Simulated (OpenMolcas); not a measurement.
# A workflow on C2H5BN (SMILES B[N]C=C)

We compute the energy (ROHF/ANO-R0), then a single-point energy (CASSCF(3,3)/ANO-R1), then an energy scan (CASPT2(3,3)/ANO-R1), then the energy along one coordinate (SC-NEVPT2(3,3)/ANO-R1), then the energy along one coordinate (MC-PDFT[tPBE](3,3)/ANO-R1) of C2H5BN. 

Program for the calculation: OpenMolcas 26.06.

**1. Starting point**

C2H5BN has 9 atoms, charge 0, and is taken as a doublet. As SMILES, `B[N]C=C`. Geometry: relaxed at PBE0-D4/def2-TZVP.

Bond lengths: B1–N2 1.342 Å, N2–C3 1.284 Å, C3–C4 1.392 Å, B1–H5 1.202 Å, B1–H6 1.202 Å, C3–H7 1.093 Å, C4–H8 1.082 Å, C4–H9 1.083 Å. Angles: B1–N2–C3 179.9°, N2–C3–C4 123.6°, N2–B1–H5 119.4°, N2–B1–H6 119.4°, N2–C3–H7 118.2°, C4–C3–H7 118.1°, C3–C4–H8 120.6°, C3–C4–H9 120.2°, H5–B1–H6 121.3°, H8–C4–H9 119.2°.

**2. The energy at ROHF/ANO-R0 (sfX2C) (run 1)**

coord.xyz

```xyz
9

B     -0.864600     1.674800    -0.110400
N     -0.486400     0.387700    -0.106200
C     -0.126200    -0.844400    -0.102100
C      1.161000    -1.270600     0.212300
H     -1.300900     2.164000     0.896800
H     -0.758900     2.316900    -1.120700
H     -0.871400    -1.601800    -0.359600
H      1.410600    -2.323300     0.200400
H      1.925400    -0.549500     0.472300
```

step1.inp

```
* C2H5BN Hartree-Fock
>>> EXPORT MOLCAS_PRINT=2
&GATEWAY
COORD
coord.xyz
BASIS
ANO-R0
GROUP
NoSym
&SEWARD
&SCF
UHF
SPIN
2
PRORBITALS
0
&RASSCF
FILEORB
$Project.UnaOrb
SPIN
2
NACTEL
1 0 0
INACTIVE
14
RAS2
1
OUTORBITALS
Canonical
ORBLISTING
Nothing
```

Command:

```sh
$ export MOLCAS_MEM=1860
$ pymolcas step1.inp > step1.log
```

The log of the run (excerpt; [...] marks lines left out):

```text
--- Start Module: gateway ---
[...]
--- Stop Module: gateway /rc=_RC_ALL_IS_WELL_ ---
[...]
      Basis functions           25
[...]
--- Start Module: scf ---
[...]
       Convergence after  17 Iterations
[...]
::    Total SCF energy                               -157.2197941178
[...]
      Total spin, S                                     0.6565444522
[...]
--- Stop Module: scf /rc=_RC_ALL_IS_WELL_ ---
[...]
--- Start Module: rasscf ---
[...]
      Number of active orbitals                  1
[...]
      Spin quantum number                      0.5
[...]
      Active orbitals                            1
[...]
      Number of CSFs                             1
[...]
      Number of root(s) required                 1
[...]
      Convergence after 16 iterations
[...]
      printout of CI-coefficients larger than  0.05 for root  1
      energy=    -157.187397
      conf/sym  1     Coeff  Weight
             1  u   1.00000 1.00000
      Natural orbitals and occupation numbers for root  1
      sym 1:   1.000000
      ************************************************************************************************************************
      *                                                    Final results                                                     *
[...]
::    RASSCF root number  1 Total energy:   -157.18739732
[...]
      Total electronic charge=   29.000000
      Total            charge=   -0.000000
[...]
      Dipole Moment (debye):
      Origin of the operator (angstrom)=   -0.0648   -0.0279   -0.0239
                   X=  1.0608E+00               Y= -3.3344E+00               Z=  3.3641E-02           Total=  3.4992E+00
      Quadrupole Moment (debye*angstrom):
[...]
--- Stop Module: rasscf /rc=_RC_ALL_IS_WELL_ ---
[...]
```

Wall time 5.4 s (1 thread of Intel Xeon Platinum 8259CL at 2.50GHz (Skylake/Cascade Lake), shared host); peak memory 0.38 GiB.

**3. A single-point energy at CASSCF(3,3)/ANO-R1 (sfX2C, RICD fitting) (run 2)**

coord.xyz is that of step 2.

step2.inp

```
* C2H5BN CASSCF

&gateway
 coord = coord.xyz
 basis = ANO-R0
 group = NoSym

&seward

&rasscf
 fileorb = $CurrDir/step1.RasOrb
 alter = 2
 1 8 14
 1 16 19
 spin = 2
 nactel = 3 0 0
 inactive = 13
 ras2 = 3
 orblisting = Nothing
>>> COPY $Project.RunFile RUNFIL1
>>> COPY $Project.RasOrb INPORB

&gateway
 coord = coord.xyz
 basis = ANO-R1
 group = NoSym
 ricd

&seward
>>> COPY $Project.RunFile RUNFIL2

&expbas

&rasscf
 fileorb = $Project.ExpOrb
 spin = 2
 nactel = 3 0 0
 inactive = 13
 ras2 = 3
 orblisting = Nothing
 orbappear = Compact
```

Command:

```sh
$ export MOLCAS_MEM=1860
$ pymolcas step2.inp > step2.log
```

The log of the run (excerpt; [...] marks lines left out):

```text
--- Start Module: gateway ---
[...]
      Basis functions           25
[...]
      Number of active orbitals                  3
[...]
      Spin quantum number                      0.5
[...]
      Active orbitals                            3
[...]
      Number of CSFs                             8
[...]
      Number of root(s) required                 1
[...]
      Convergence after 13 iterations
[...]
      printout of CI-coefficients larger than  0.05 for root  1
      energy=    -157.197530
      conf/sym  111     Coeff  Weight
             1  2u0   0.99605 0.99212
             8  0u2   0.08873 0.00787
      Natural orbitals and occupation numbers for root  1
      sym 1:   1.984251   1.000000   0.015749
      ************************************************************************************************************************
      *                                                    Final results                                                     *
[...]
::    RASSCF root number  1 Total energy:   -157.19752991
[...]
      Basis functions           81
[...]
      Convergence after 14 iterations
[...]
::    RASSCF root number  1 Total energy:   -157.85735767
[...]
      Total electronic charge=   29.000000
      Total            charge=   -0.000000
[...]
```

It took 11 s on 1 thread of Intel Xeon Platinum 8259CL at 2.50GHz (Skylake/Cascade Lake), shared host; peak memory 0.38 GiB.

**4. An energy scan at CASPT2(3,3)/ANO-R1 (sfX2C, RICD fitting, ipea shift 0.25 Eh, pt2 variant SS) (run 3)**

step3.input

```
>>> COPY $CurrDir/step2.RasOrb $Project.RasOrb
>>> ForEach K in (1, 2, 3, 4, 5, 6, 7, 8, 9)
&GATEWAY
COORD=$CurrDir/point$K.xyz
BASIS=ANO-R1
GROUP=NoSym
RICD
&SEWARD
&RASSCF
FILEORB=$Project.RasOrb
SPIN=2
NACTEL=3 0 0
INACTIVE=13
RAS2=3
ORBLISTING=Nothing
ORBAPPEAR=Compact
&CASPT2
IMAGINARY=0.2
FROZEN=4
>>> EndDo
```

Command:

```sh
$ export MOLCAS_MEM=1860
$ pymolcas step3.input > step3.log
```

The log of the run:

```text
--- Start Module: gateway ---

                                              &GATEWAY

                       available to each process: 1.9 GB of memory, 1 thread

++    Symmetry information:
      ---------------------

                    Character Table for C1

                             E
                    a        1  x, y, xy, Rz, z, xz, Ry, yz, Rx, I
--

++    Basis set information:
      ----------------------

      Basis set label: B.ANO-R...3S2P1D.

      Electronic valence basis set:
      ------------------
      Associated Effective Charge   5.000000 au
      Associated Actual Charge      5.000000 au
      Nuclear Model: Finite nucleus - Gaussian distribution
        Gaussian exponent, Xi/bohr**(-2):  7.11787E+08

      Shell  nPrim  nBasis  Cartesian Spherical Contaminant
         s      12       3        X
         p       7       2        X
         d       3       1                 X

      Basis set label: N.ANO-R...3S2P1D.

      Electronic valence basis set:
      ------------------
      Associated Effective Charge   7.000000 au
      Associated Actual Charge      7.000000 au
      Nuclear Model: Finite nucleus - Gaussian distribution
        Gaussian exponent, Xi/bohr**(-2):  6.28656E+08

      Shell  nPrim  nBasis  Cartesian Spherical Contaminant
         s      13       3        X
         p       8       2        X
         d       4       1                 X

      Basis set label: C.ANO-R...3S2P1D.

      Electronic valence basis set:
      ------------------
      Associated Effective Charge   6.000000 au
      Associated Actual Charge      6.000000 au
      Nuclear Model: Finite nucleus - Gaussian distribution
        Gaussian exponent, Xi/bohr**(-2):  6.80775E+08

      Shell  nPrim  nBasis  Cartesian Spherical Contaminant
         s      12       3        X
         p       7       2        X
         d       3       1                 X

      Basis set label: H.ANO-R...2S1P.

      Electronic valence basis set:
      ------------------
      Associated Effective Charge   1.000000 au
      Associated Actual Charge      1.000000 au
      Nuclear Model: Finite nucleus - Gaussian distribution
        Gaussian exponent, Xi/bohr**(-2):  2.12482E+09

      Shell  nPrim  nBasis  Cartesian Spherical Contaminant
         s       7       2        X
         p       4       1        X
--

++    Molecular structure info:
      -------------------------

                    ************************************************
                    **** Cartesian Coordinates / bohr, angstrom ****
                    ************************************************

     Center  Label                x              y              z                     x              y              z
        1      B1              -1.774630       3.021836      -0.257269             -0.939094       1.599087      -0.136141
        2      N2              -1.059936       0.589570      -0.249332             -0.560894       0.311987      -0.131941
        3      C3              -0.379257      -1.738762      -0.241584             -0.200694      -0.920113      -0.127841
[... 5 lines of this table left out ...]
        9      H9               3.497705      -1.181481       0.843874              1.850906      -0.625213       0.446559

                    ***************************************
                    *    InterNuclear Distances / bohr    *
                    ***************************************

               1 B1            2 N2            3 C3            4 C4            5 H5            6 H6
    1 B1       0.000000
    2 N2       2.535108        0.000000
    3 C3       4.960908        2.425801        0.000000
    4 C4       6.782662        4.458043        2.630304        0.000000
[... 4 lines of this table left out ...]
    9 H9       6.832124        5.010371        4.064433        2.045704        8.006798        8.008374

               7 H7            8 H8            9 H9
    7 H7       0.000000
    8 H8       4.548734        0.000000
    9 H9       5.673764        3.527929        0.000000

                    *******************************************
                    *    InterNuclear Distances / angstrom    *
                    *******************************************

               1 B1            2 N2            3 C3            4 C4            5 H5            6 H6
    1 B1       0.000000
    2 N2       1.341521        0.000000
    3 C3       2.625199        1.283679        0.000000
    4 C4       3.589230        2.359095        1.391897        0.000000
[... 4 lines of this table left out ...]
    9 H9       3.615405        2.651374        2.150805        1.082540        4.237015        4.237849

               7 H7            8 H8            9 H9
    7 H7       0.000000
    8 H8       2.407086        0.000000
    9 H9       3.002426        1.866900        0.000000

[... 161 lines left out ...]
      Convergence after 10 iterations
[... 12 lines left out ...]
      conf/sym  111     Coeff  Weight
[... 14 lines left out ...]
      RASSCF energy for state  1                   -157.84671388
[... 42 lines left out ...]
      Dipole Moment (debye):
[... 121 lines left out ...]
      Imaginary shift                            0.20
[... 51 lines left out ...]
      Total energy:            -158.3520310065
[... 309 lines left out ...]
                                         RASSCF iterations: Energy and convergence statistics
[... 21 lines left out ...]
      energy=    -157.857354
[... 11 lines left out ...]
++    Final optimization conditions:
[... 17 lines left out ...]
      Von Neumann Entropy (Root   1) =  0.57112
[... 108 lines left out ...]
 ###    WARNING: User changed nr of frozen orbitals.                         ###
[... 89 lines left out ...]
      Reference energy:        -157.8573541593
[... 245 lines left out ...]
      Nuclear repulsion energy =   96.67941119
[... 88 lines left out ...]
      printout of CI-coefficients larger than  0.05 for root  1
[... 9 lines left out ...]
      *                                                    Final results                                                     *
[... 19 lines left out ...]
::    RASSCF root number  1 Total energy:   -157.85252747
[... 97 lines left out ...]
      Spin density orbitals for root   1 are written to the SPDORB.1 file
[... 99 lines left out ...]
  FINAL CASPT2 RESULT:
[... 31 lines left out ...]
::    CASPT2 Root  1     Total energy:   -158.35696724
[... 301 lines left out ...]
      Note: transformation to natural orbitals
[... 8 lines left out ...]
      Natural orbitals and occupation numbers for root  1
[... 20 lines left out ...]
      Final state energy(ies):
[... 99 lines left out ...]
      Natural orbitals for root   1 are written to the RASORB.1 file
[... 72 lines left out ...]
 Compute H0 matrices for state    1
[... 34 lines left out ...]
      Reference weight:           0.84485
[... 317 lines left out ...]
      Convergence after 11 iterations
[... 12 lines left out ...]
      conf/sym  111     Coeff  Weight
[... 14 lines left out ...]
      RASSCF energy for state  1                   -157.79767414
[... 42 lines left out ...]
      Dipole Moment (debye):
[... 121 lines left out ...]
      Imaginary shift                            0.20
[... 50 lines left out ...]
      Total energy:            -158.3018632314
[... 308 lines left out ...]
                                         RASSCF iterations: Energy and convergence statistics
[... 21 lines left out ...]
      energy=    -157.759377
[... 11 lines left out ...]
++    Final optimization conditions:
[... 17 lines left out ...]
      Von Neumann Entropy (Root   1) =  0.87995
[... 108 lines left out ...]
 ###    WARNING: User changed nr of frozen orbitals.                         ###
[... 88 lines left out ...]
      Reference energy:        -157.7593771634
[... 242 lines left out ...]
      Nuclear repulsion energy =   94.32120642
[... 88 lines left out ...]
      printout of CI-coefficients larger than  0.05 for root  1
[... 9 lines left out ...]
      *                                                    Final results                                                     *
[... 19 lines left out ...]
::    RASSCF root number  1 Total energy:   -157.72786589
[... 97 lines left out ...]
      Spin density orbitals for root   1 are written to the SPDORB.1 file
[... 97 lines left out ...]
  FINAL CASPT2 RESULT:
[... 30 lines left out ...]
::    CASPT2 Root  1     Total energy:   -158.23278723
[... 299 lines left out ...]
      Note: transformation to natural orbitals
[... 10 lines left out ...]
      Natural orbitals and occupation numbers for root  1
[... 20 lines left out ...]
      Final state energy(ies):
[... 99 lines left out ...]
      Natural orbitals for root   1 are written to the RASORB.1 file
[... 72 lines left out ...]
 Compute H0 matrices for state    1
[... 33 lines left out ...]
      Reference weight:           0.84037
[... 314 lines left out ...]
      Convergence after 12 iterations
[... 12 lines left out ...]
      conf/sym  111     Coeff  Weight
[... 16 lines left out ...]
      RASSCF energy for state  1                   -157.69923256
[... 42 lines left out ...]
      Dipole Moment (debye):
[... 51 lines left out ...]
        B1           H5             0.790  |   C4           H8             0.779
        B1           H6             0.784  |   C4           H9             0.776
      -------------------------------------------------------------------------------------
      NBO located      6.257 electrons involved in    4 bonds.
      NBO located      0.981 non-bonded electrons on atom B1
      NBO located      0.997 non-bonded electrons on atom N2
      NBO located      0.955 non-bonded electrons on atom N2
      NBO located      0.997 non-bonded electrons on atom C3
      NBO located      0.985 non-bonded electrons on atom C4
      The remaining    6.207 electrons are to be considered as diffuse
--

--

      Average orbitals are written to the RASORB file
      Natural orbitals for root   1 are written to the RASORB.1 file
      Spin density orbitals for root   1 are written to the SPDORB.1 file

--- Stop Module: rasscf /rc=_RC_ALL_IS_WELL_ ---
--- Module rasscf spent 3 seconds ---

--- Start Module: caspt2 ---

                                              &CASPT2

                       available to each process: 1.9 GB of memory, 1 thread

 ###############################################################################
 ###    WARNING: User changed nr of frozen orbitals.                         ###
 ###############################################################################

++    Wave function specifications:
      -----------------------------

      Number of closed shell electrons          18
      Number of electrons in active shells       3
      Max number of holes in RAS1 space          0
      Max number of electrons in RAS3 space      0
      Number of inactive orbitals                9
      Number of active orbitals                  3
      Number of secondary orbitals              65
      Spin quantum number                      0.5
      State symmetry                             1
      Number of CSFs                             8
      Number of CASSCF root(s) available         1
      CASPT2 state passed to geometry opt.       1
      A file JOBMIX will be created
      This is a CASSCF or RASSCF reference function
--

++    Orbital specifications:
      -----------------------

      Symmetry species                           1
                                                 a
      Frozen orbitals                            4
      Inactive orbitals                          9
      Active orbitals                            3
      Secondary orbitals                        65
      Deleted orbitals                           0
      Number of basis functions                 81
--

++    CASPT2 specifications:
      ----------------------

      Type of calculation                        SS-CASPT2
      Fock operator                              state-specific
      IPEA shift                                 0.25
      Real shift                                 0.00
      Imaginary shift                            0.20
      The input orbitals will be transformed to quasi-canonical
--

--------------------------------------------------------------------------------
 Estimated memory requirements:
  POLY3 :                   250248
  RHS:                      466766
  SIGMA :                   481660
  PRPCTL:                        0
 Available workspace:    232485122

++ CASPT2 computation for group   1

********************************************************************************
 Multi-State initialization phase begins for group   1
--------------------------------------------------------------------------------
********************************************************************************
 Compute H0 matrices for state    1
--------------------------------------------------------------------------------
--------------------------------------------------------------------------------
 H0 matrices have been computed.

********************************************************************************
  CASPT2 EQUATION SOLUTION
--------------------------------------------------------------------------------

  Total nr of CASPT2 parameters:
   Before reduction:      333291
   After  reduction:      324219

 Variance of |WF0>:       1.5894303835

 The contributions to the second order correlation energy in atomic units.
-----------------------------------------------------------------------------------------------------------------------------
  IT.      VJTU        VJTI        ATVX        AIVX        VJAI        BVAT        BJAT        BJAI        TOTAL       RNORM
-----------------------------------------------------------------------------------------------------------------------------
   1    -0.000027   -0.001416   -0.000062   -0.018473   -0.042605   -0.002270   -0.080882   -0.351551   -0.497285    0.002654
   2    -0.000028   -0.001412   -0.000063   -0.018624   -0.042657   -0.002276   -0.080926   -0.351610   -0.497595    0.000416
   3    -0.000028   -0.001412   -0.000063   -0.018630   -0.042657   -0.002276   -0.080922   -0.351606   -0.497592    0.000055
   4    -0.000028   -0.001411   -0.000063   -0.018628   -0.042655   -0.002275   -0.080920   -0.351603   -0.497584    0.000005
-----------------------------------------------------------------------------------------------------------------------------

  FINAL CASPT2 RESULT:

      Reference energy:        -157.6992325613
      E2 (Non-variational):      -0.4975843112
      Shift correction:          -0.0034776172
      E2 (Variational):          -0.5010619284
      Total energy:            -158.2002944898
      Residual norm:              0.0000007131
      Reference weight:           0.84177

      Contributions to the CASPT2 correlation energy
      Active & Virtual Only:         -0.0023384367
      One Inactive Excited:          -0.0995762605
      Two Inactive Excited:          -0.3956696140

++ Denominators, etc.
--------------------------------------------------------------------------------------------------------------
 Report on small energy denominators, large coefficients, and large energy contributions.
CASE  SYMM ACTIVE-MIX  NON-ACTIVE INDICES          DENOMINATOR     RHS VALUE       COEFFICIENT     CONTRIBUTION
VJTIM    1  Mu1.0001  In1.013 In1.012               0.79000008      0.02167843     -0.02615046     -0.00056690
AIVX     1  Mu1.0009  In1.011 Se1.020               1.16106761      0.03095645     -0.02640117     -0.00081729
AIVX     1  Mu1.0009  In1.013 Se1.020               1.04058302      0.03631282     -0.03435485     -0.00124752
BJAIP    1  Se1.020 In1.011 Se1.020 In1.011         1.47470748      0.04815632     -0.03254521     -0.00156726
BJAIP    1  Se1.020 In1.011 Se1.020 In1.013         1.35422289      0.04183295     -0.03081617     -0.00128913
BJAIP    1  Se1.020 In1.011 Se1.023 In1.013         1.46044259      0.03876842     -0.02626130     -0.00101811
BJAIP    1  Se1.020 In1.013 Se1.020 In1.013         1.23373830      0.04379044     -0.03505733     -0.00153518
--

   (Skipping property calculation,
    use PROP keyword to activate)
--

  Total CASPT2 energies:
::    CASPT2 Root  1     Total energy:   -158.20029449

  A NEW JOBIPH FILE NAMED 'JOBMIX' IS PREPARED.
********************************************************************************
--- Stop Module: caspt2 /rc=_RC_ALL_IS_WELL_ ---
--- Module caspt2 spent 1 second ---

>>> END FOREACH

.##################.
.# Happy landing! #.
.##################.

    Timing: Wall=69.75 User=62.33 System=6.47
```

Run time: 71 s. Hardware: 1 thread of Intel Xeon Platinum 8259CL at 2.50GHz (Skylake/Cascade Lake), shared host; peak memory 0.085 GiB.

The scan, from its lowest point:

| H7–C3 (Å) | energy (kJ/mol) |
| --- | --- |
| 0.984 | 26.6 |
| 1.093 | 0.0 |
| 1.203 | 13.7 |
| 1.367 | 68.6 |
| 1.585 | 158.3 |
| 1.859 | 257.7 |
| 2.187 | 339.7 |
| 2.624 | 397.5 |
| 3.280 | 425.0 |

[end of part 1 of 3]
